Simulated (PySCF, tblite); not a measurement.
**C6H9BrOSi: geometry, infrared bands and NMR shifts**

Wanted: the infrared bands and NMR shifts of C6H9BrOSi (`C#CC[C@@H](Br)[SiH2]C(C)=O`), by calculation.

Computed with tblite 0.8.0 and PySCF 2.14.0, with density-fitted response routines of our own, on a single molecule in the gas phase. Atoms are numbered from 0 throughout.

## (1) The molecule as given

18 atoms, charge 0, multiplicity 1; geometry from: force field or distance geometry start.

Bonds of the start (Å): C0–C1 1.20, C1–C2 1.47, C2–C3 1.51, C3–Br4 1.99, C3–Si5 1.86, Si5–C6 1.89, C6–C7 1.50, C6–O8 1.23, C0–H9 1.07, C2–H10 1.10, C2–H11 1.11, C3–H12 1.12, Si5–H13 1.49, Si5–H14 1.48, C7–H15 1.09, C7–H16 1.10, C7–H17 1.09.

## (2) Geometry optimisation with GFN2-xTB

The job: settings as JSON, then the geometry in Å.

```
{"job": {"kind": "relax", "xc": "GFN2-xTB", "basis": "xTB"}, "charge": 0, "multiplicity": 1}
C     -1.399600     2.233200     0.605600
C     -1.659800     1.199600     0.051500
C     -1.951700    -0.087800    -0.598500
C     -1.229900    -1.256500     0.035900
Br    -2.000600    -2.926000    -0.713800
Si     0.612300    -1.363500    -0.216800
C      1.510700    -0.015500     0.760500
C      2.378000     0.959700     0.023000
O      1.349100    -0.009700     1.978700
H     -1.194900     3.153400     1.107200
H     -1.721500    -0.009400    -1.671600
H     -3.050000    -0.244000    -0.543900
H     -1.471400    -1.327700     1.122200
H      0.923000    -1.208500    -1.670000
H      1.135500    -2.697900     0.171500
H      2.776700     1.689200     0.733600
H      1.782200     1.491600    -0.727700
H      3.203200     0.426300    -0.459100
```

Command:

```
OMP_NUM_THREADS=1 python probes_run.py task.json out
```

One launch serves the whole session: the jobs run in the order shown.

The program printed:

```text
step      E/eV     max force
  0    -740.32359    1.734
  1    -740.39694    1.480
  2    -740.42301    1.004
  3    -740.42683    1.367
  4    -740.44027    0.259
  5    -740.44555    0.228
  6    -740.45130    0.221
  7    -740.45261    0.097
  8    -740.45425    0.091
  9    -740.45531    0.123
 10    -740.45623    0.080
 11    -740.45703    0.066
 12    -740.45788    0.079
 13    -740.45853    0.086
 14    -740.45899    0.054
 15    -740.45939    0.045
 16    -740.45987    0.065
 17    -740.46043    0.081
 18    -740.46098    0.066
 19    -740.46156    0.064
 20    -740.46225    0.087
 21    -740.46310    0.116
 22    -740.46405    0.100
 23    -740.46502    0.090
 24    -740.46604    0.109
 25    -740.46719    0.116
 26    -740.46833    0.115
 27    -740.46924    0.066
 28    -740.46997    0.077
 29    -740.47065    0.073
 30    -740.47129    0.081
 31    -740.47185    0.060
 32    -740.47230    0.055
 33    -740.47273    0.077
 34    -740.47319    0.093
 35    -740.47362    0.076
 36    -740.47396    0.037
 37    -740.47426    0.047
 38    -740.47455    0.068
 39    -740.47486    0.075
 40    -740.47516    0.053
 41    -740.47545    0.047
 42    -740.47576    0.052
 43    -740.47609    0.077
 44    -740.47639    0.063
 45    -740.47663    0.037
 46    -740.47682    0.043
 47    -740.47703    0.052
 48    -740.47722    0.063
 49    -740.47737    0.031
 50    -740.47748    0.029
 51    -740.47759    0.054
 52    -740.47772    0.051
 53    -740.47786    0.063
 54    -740.47799    0.024
 55    -740.47810    0.023
 56    -740.47821    0.048
 57    -740.47836    0.061
 58    -740.47856    0.057
 59    -740.47878    0.036
 60    -740.47896    0.031
 61    -740.47909    0.029
 62    -740.47918    0.026
 63    -740.47926    0.019
 64    -740.47934    0.024
 65    -740.47942    0.025
 66    -740.47950    0.020
 67    -740.47957    0.023
 68    -740.47965    0.024
 69    -740.47975    0.029
 70    -740.47987    0.030
 71    -740.47995    0.024
 72    -740.47999    0.015
 73    -740.48003    0.016
 74    -740.48007    0.023
 75    -740.48012    0.024
 76    -740.48017    0.017
 77    -740.48020    0.013
 78    -740.48023    0.017
 79    -740.48029    0.025
 80    -740.48036    0.025
 81    -740.48043    0.018
 82    -740.48049    0.015
 83    -740.48055    0.021
 84    -740.48064    0.032
 85    -740.48075    0.035
 86    -740.48084    0.021
 87    -740.48088    0.012
 88    -740.48090    0.010
 89    -740.48092    0.014
 90    -740.48095    0.016
 91    -740.48098    0.011
 92    -740.48100    0.009
```

Along the way: (not every step is listed)

```csv
step,energy from step 0 (eV),largest force (eV/Å)
0,0.0000,1.7339
1,-0.0734,1.4802
2,-0.0994,1.0044
3,-0.1032,1.3670
4,-0.1167,0.2586
5,-0.1220,0.2279
6,-0.1277,0.2212
7,-0.1290,0.0972
8,-0.1307,0.0914
15,-0.1358,0.0455
22,-0.1405,0.0998
29,-0.1471,0.0735
36,-0.1504,0.0369
43,-0.1525,0.0766
50,-0.1539,0.0289
57,-0.1548,0.0614
64,-0.1558,0.0244
71,-0.1564,0.0237
78,-0.1566,0.0168
85,-0.1572,0.0355
87,-0.1573,0.0121
88,-0.1573,0.0105
89,-0.1573,0.0139
90,-0.1574,0.0158
91,-0.1574,0.0110
92,-0.1574,0.0091
```

Close pairs (by a distance rule), those that changed most:

```csv
bond,before (Å),after (Å),change (Å)
C3–Si5,1.863,1.914,+0.051
Si5–C6,1.892,1.926,+0.034
Si5–H13,1.494,1.466,-0.028
C3–H12,1.115,1.091,-0.024
Si5–H14,1.485,1.461,-0.024
C1–C2,1.471,1.449,-0.023
C6–O8,1.229,1.209,-0.020
C0–H9,1.068,1.049,-0.019
```

The final coordinates are the input of the step that follows.

## (3) Vibrational analysis with GFN2-xTB

The job: settings as JSON, then the geometry in Å.

```
{"job": {"kind": "ir", "xc": "GFN2-xTB", "basis": "xTB"}, "charge": 0, "multiplicity": 1}
C     -1.077954     2.102456     0.559837
C     -1.485431     1.113900     0.022374
C     -1.968897    -0.101444    -0.600092
C     -1.273964    -1.311080     0.016204
Br    -1.997850    -2.947626    -0.822625
Si     0.622006    -1.379381    -0.235580
C      1.421615     0.041667     0.788555
C      2.246408     1.064686     0.063684
O      1.277003     0.046622     1.989027
H     -0.731287     2.974490     1.028377
H     -1.774754    -0.062735    -1.676881
H     -3.052830    -0.170263    -0.456660
H     -1.541501    -1.398663     1.070103
H      0.898685    -1.220771    -1.666349
H      1.094844    -2.655875     0.295152
H      2.656789     1.799627     0.752403
H      1.625578     1.557593    -0.680961
H      3.052780     0.553114    -0.458225
```

The program printed:

```text
mode    cm-1     km/mol
  1      23.9      1.76
  2      54.6      3.51
  3      70.4      0.79
  4      75.4      4.80
  5     111.5      3.01
  6     136.1      1.07
  7     139.1      0.69
  8     210.7      3.72
  9     225.2      2.34
 10     262.7      4.58
 11     302.9      0.29
 12     369.5     18.26
 13     394.6      0.33
 14     437.0     18.64
 15     503.6     63.97
 16     585.5     18.01
 17     608.0     14.38
 18     631.3     16.15
 19     649.1     20.15
 20     675.9      8.90
 21     696.5     27.10
 22     729.2    262.17
 23     743.4    167.88
 24     936.3      5.52
 25     951.3      0.95
 26     970.9      1.86
 27     996.0      5.20
 28    1073.2      6.20
 29    1116.6      7.48
 30    1138.4     71.34
 31    1152.6     13.69
 32    1252.8      1.68
 33    1300.1     15.32
 34    1355.3     33.55
 35    1447.4     10.83
 36    1452.1     13.76
 37    1455.5      5.32
 38    1733.1    206.22
 39    2261.0    234.96
 40    2291.8      7.48
 41    2304.2    200.62
 42    2933.3     12.38
 43    2953.9     24.09
 44    2965.3     12.29
 45    3020.7      8.17
 46    3029.1      3.16
 47    3039.9     19.58
 48    3399.7      8.16
```

The strongest bands and the atoms that carry them (share of the mass-weighted mode):

```csv
cm⁻¹,km/mol,atoms
504,64.0,"H14 24 %, H13 24 %, Si5 23 %"
729,262.2,"H14 28 %, H13 24 %, Si5 24 %, C3 13 %"
743,167.9,"H13 46 %, H14 43 %"
1138,71.3,"C6 53 %, H15 23 %, C7 18 %"
1355,33.5,"H17 30 %, H16 30 %, H15 20 %, C7 20 %"
1733,206.2,"C6 59 %, O8 39 %"
2261,235.0,H13 97 %
2304,200.6,H14 97 %
```

## (4) Shielding tensors: PBE0/pcSseg-1

The job, as its differences from that of step 3:

```diff
@@ -1,2 +1,2 @@
-{"job": {"kind": "ir", "xc": "GFN2-xTB", "basis": "xTB"}, "charge": 0, "multiplicity": 1}
+{"job": {"kind": "nmr", "xc": "PBE0", "basis": "pcSseg-1"}, "charge": 0, "multiplicity": 1}
 C     -1.077954     2.102456     0.559837
```

Level: GIAO PBE0/pcSseg-1 NMR shielding, non-relativistic, gas phase.

The program printed:

```text
coarse grid: 72256 points
cycle   1  E = -3171.5923299707  dE = -1.270e-01  |g| = 1.051e+00  |ddm| = 4.208e+00
cycle   2  E = -3171.1250776626  dE =  4.673e-01  |g| = 1.749e+00  |ddm| = 2.485e+00
cycle   3  E = -3171.7062045624  dE = -5.811e-01  |g| = 4.133e-01  |ddm| = 2.135e+00
cycle   4  E = -3171.7369817924  dE = -3.078e-02  |g| = 8.845e-02  |ddm| = 3.354e-01
cycle   5  E = -3171.7382869559  dE = -1.305e-03  |g| = 3.864e-02  |ddm| = 1.110e-01
cycle   6  E = -3171.7385572616  dE = -2.703e-04  |g| = 2.013e-02  |ddm| = 4.217e-02
cycle   7  E = -3171.7386576581  dE = -1.004e-04  |g| = 3.499e-03  |ddm| = 1.649e-02
cycle   8  E = -3171.7386603275  dE = -2.669e-06  |g| = 1.007e-03  |ddm| = 3.555e-03
final grid: 151808 points
cycle   9  E = -3171.7386794025  dE =  3.775e-07  |g| = 1.755e-03  |ddm| = 3.492e-03
cycle  10  E = -3171.7386776760  dE =  1.727e-06  |g| = 3.418e-03  |ddm| = 4.531e-03
cycle  11  E = -3171.7386800471  dE = -2.371e-06  |g| = 3.600e-04  |ddm| = 2.877e-03
cycle  12  E = -3171.7386800774  dE = -3.024e-08  |g| = 5.413e-05  |ddm| = 2.869e-04
cycle  13  E = -3171.7386800781  dE = -6.944e-10  |g| = 1.021e-05  |ddm| = 5.124e-05
converged SCF energy = -3171.7386800781

GIAO shielding tensors (ppm)
atom      isotropic    diamagn.    paramagn.     s11        s22        s33       span
  0 C      103.178     258.977    -155.799     28.668     38.906    241.960    213.292
  1 C      100.472     264.426    -163.954      4.637      7.313    289.465    284.828
  2 C      157.365     250.427     -93.062    136.045    154.939    181.111     45.066
  3 C      144.428     249.996    -105.568    115.426    139.408    178.452     63.026
  4 Br    2194.825    3121.798    -926.973   1605.046   1994.383   2985.046   1379.999
  5 Si     406.045     880.840    -474.795    367.643    422.945    427.547     59.904
  6 C      -55.096     254.811    -309.906   -152.220   -113.898    100.830    253.050
  7 C      143.374     252.294    -108.920    111.905    131.796    186.422     74.516
  8 O     -501.181     401.363    -902.544  -1345.343   -507.143    348.943   1694.285
  9 H       30.246      35.282      -5.036     24.855     26.122     39.761     14.906
 10 H       29.056      29.275      -0.219     24.570     29.771     32.826      8.257
 11 H       28.553      26.701       1.852     22.240     29.412     34.006     11.765
 12 H       28.015      30.863      -2.848     22.116     27.640     34.288     12.172
 13 H       27.282      29.925      -2.643     24.120     26.445     31.281      7.161
 14 H       27.575      29.341      -1.766     23.967     26.395     32.362      8.395
 15 H       29.509      29.609      -0.100     26.732     27.487     34.308      7.577
 16 H       28.538      32.152      -3.615     26.000     29.009     30.604      4.604
 17 H       29.223      28.986       0.236     26.169     29.219     32.280      6.110
```

It took 1.9 min on 1 thread of Arm Neoverse N1, shared host; peak memory 1 GiB.

The references, computed at this level on geometries of the same kind, shield at (ppm): ¹H TMS 31.72, ¹³C TMS 186.9, ²⁹Si TMS 349.2, ¹⁷O H2O 336.1, ⁷⁹Br HBr 2622. Their shielding less the atom's gives the shift. The references are single molecules in the gas phase, so shifts against H2O, NH3, PH3, H3PO4 or CFCl3 are not on the usual liquid scales and can be off by tens of ppm. Atoms listed in one row are averaged.

```csv
atoms,environment,σ (ppm),δ (ppm),δ scaled to CDCl3
C6,carbonyl carbon,-55.1,242.0,234.3
C1,alkyne carbon,100.5,86.5,82.5
C0,terminal alkyne carbon,103.2,83.7,79.8
C7,methyl carbon α to a carbonyl,143.4,43.6,40.6
C3,sp3 CH bonded to Br and Si,144.4,42.5,24.7
C2,propargylic sp3 CH2,157.4,29.6,26.9
H13,hydrogen on a silicon bonded to 2 C,27.28,4.44,–
H14,hydrogen on a silicon bonded to 2 C,27.57,4.14,–
H12,hydrogen on an sp3 CH bonded to Br and Si,28.01,3.70,3.60
H11,hydrogen on a propargylic sp3 CH2,28.55,3.16,3.09
H10,hydrogen on a propargylic sp3 CH2,29.06,2.66,2.61
"H15, H16, H17",hydrogen on a methyl carbon α to a carbonyl,29.09,2.63,2.58
H9,hydrogen on a terminal alkyne carbon,30.25,1.47,1.49
Br4,bromine bonded to C,2195,427,–
Si5,"silicon bonded to 2 C, 2 H",406.0,-56.9,–
O8,carbonyl oxygen,-501.2,837.3,–
```

The scaled column applies a straight-line fit of computed shieldings to shifts measured in CDCl3, with any fitted terms for Cl, Br or S neighbours (root-mean-square error 0.16 ppm for H, 1.9 ppm for C).

The run also stored atomic charges by several schemes (e):

```csv
atoms,Mulliken,IAO,Hirshfeld,ESP fit
C0,-0.35,-0.23,-0.10,-0.53
C1,0.12,-0.04,-0.03,0.14
C2,-0.05,-0.27,-0.06,-0.15
C3,-0.51,-0.38,-0.08,-0.40
Br4,-0.14,-0.07,-0.03,-0.07
Si5,0.69,0.69,0.31,0.13
C6,-0.06,0.16,0.08,0.65
C7,-0.25,-0.47,-0.13,-0.58
O8,-0.34,-0.39,-0.22,-0.49
```

Mayer bond orders: C0–C1 2.52, C1–C2 1.09, C2–C3 0.99, C3–Br4 1.01, C3–Si5 0.81, Si5–C6 0.80, C6–C7 0.99, C6–O8 1.93.

Orbitals, density, ELF and potential are computed afterwards from the orbital file.

Frontier orbitals at PBE0/pcSseg-1, with the share of their density that lies nearest to each atom:

```csv
orbital,energy (eV),lies on
HOMO,-6.84,O8 49 %; C6 14 %; Si5 10 %
LUMO,-1.39,C6 31 %; O8 21 %; Br4 9 %
```

ELF in a plane through or near 7 of the atoms.

Ten even steps from '0' (0.00) to '9' (1.00):
```
0000000000000000000000000000
0000000000000000000000000000
0000000000000000000000000000
0000000003896223200000000000
0000000008999766520000000000
0000000006997258740000000000
0000000000474176641489400000
0000012000047871575999800000
0000799720001465755897200000
0002999954321000388510000000
0001699769658637733545776300
0000012457589213975853687510
0000002211486372553625377410
0000000000123213402753475200
0000000000016999701788752000
0000000000016999800355420000
0000000000002788400000000000
0000000000000000000000000000
0000000000000000000000000000
0000000000000000000000000000
```
The map spans 11.8 Å across and 11.2 Å up, centred on the molecule. Atoms in the plane (x, y in Å): C0 (-0.2, 2.4), C1 (0.7, 1.7), C3 (1.7, -0.4), Br4 (3.3, -1.6), Si5 (0.2, -1.5), H9 (-1.0, 3.0), H15 (-3.3, 0.2).

log10 of the density (e/Å³) in the same plane.

Ten even steps from '0' (-4.0) to '9' (1.8):
```
0000000000000000000000000000
0000000000001110000000000000
0000000001222222210000000000
0000000013444443322100000000
0000000124566655433211000000
0000000124567776544332210000
0000111223566877655544320000
0001233333455677766665421000
0012345544444556666665421000
0013467666555445666654433200
0013456677766556688665554320
0012345566676666676667765431
0001234455566797666679865431
0000123333455666555677765421
0000011122345666544556554320
0000000001234555433444433200
0000000000123343322222221110
0000000000011222211000111111
0000000000000000000000011111
0000000000000000000000001111
```
The map spans 11.8 Å across and 11.2 Å up, centred on the molecule. Atoms in the plane (x, y in Å): C0 (-0.2, 2.4), C1 (0.7, 1.7), C3 (1.7, -0.4), Br4 (3.3, -1.6), Si5 (0.2, -1.5), H9 (-1.0, 3.0), H15 (-3.3, 0.2).

On the surface of density 0.002 e/bohr³ the electrostatic potential runs from -1.52 V near O8 to 1.57 V near H9.

## (5) Outcome

| quantity | value |
| --- | --- |
| strongest single infrared mode (GFN2-xTB) | 729 cm⁻¹, 262 km/mol |
| zero-point energy (GFN2-xTB) | 78.9 kcal/mol |
| ¹³C shifts against TMS (PBE0/pcSseg-1) | 242.0, 86.5, 83.7, 43.6, 42.5, 29.6 ppm |
| ¹H shifts against TMS (PBE0/pcSseg-1, means over atoms taken as alike) | 4.44, 4.14, 3.70, 3.16, 2.66, 2.63, 1.47 ppm |
| ⁷⁹Br shifts against HBr (PBE0/pcSseg-1) | 427 ppm |
| ²⁹Si shifts against TMS (PBE0/pcSseg-1) | -56.9 ppm |
| ¹⁷O shifts against H2O (PBE0/pcSseg-1) | 837.3 ppm |
| surface potential, least and greatest | -1.52 V and 1.57 V |

In words: Over 92 steps the energy fell by 0.157 eV; of the close pairs, C3–Si5 changed most, 1.863 to 1.914 Å. No mode is imaginary among the 48: a minimum at this level. The strongest single mode, at 729 cm⁻¹, moves mainly H14, H13 and Si5. GFN2-xTB is a fitted tight-binding method: band positions and strengths are rough. Its intensities can rank the bands wrongly. C3 stands next to heavy halogen, whose spin-orbit shielding this run leaves out, so the computed shift lies too far downfield, most of all for carbon beside Br or I. At PBE0/pcSseg-1: Shielding is most anisotropic at O8 (span 1694 ppm, paramagnetic term -903 ppm). By nearest atom (PBE0/pcSseg-1), the HOMO sits on O8 49 %; C6 14 % and the LUMO on C6 31 %; O8 21 %. Spin-orbit coupling is left out, which matters for shieldings and couplings at and beside the heavy atoms.
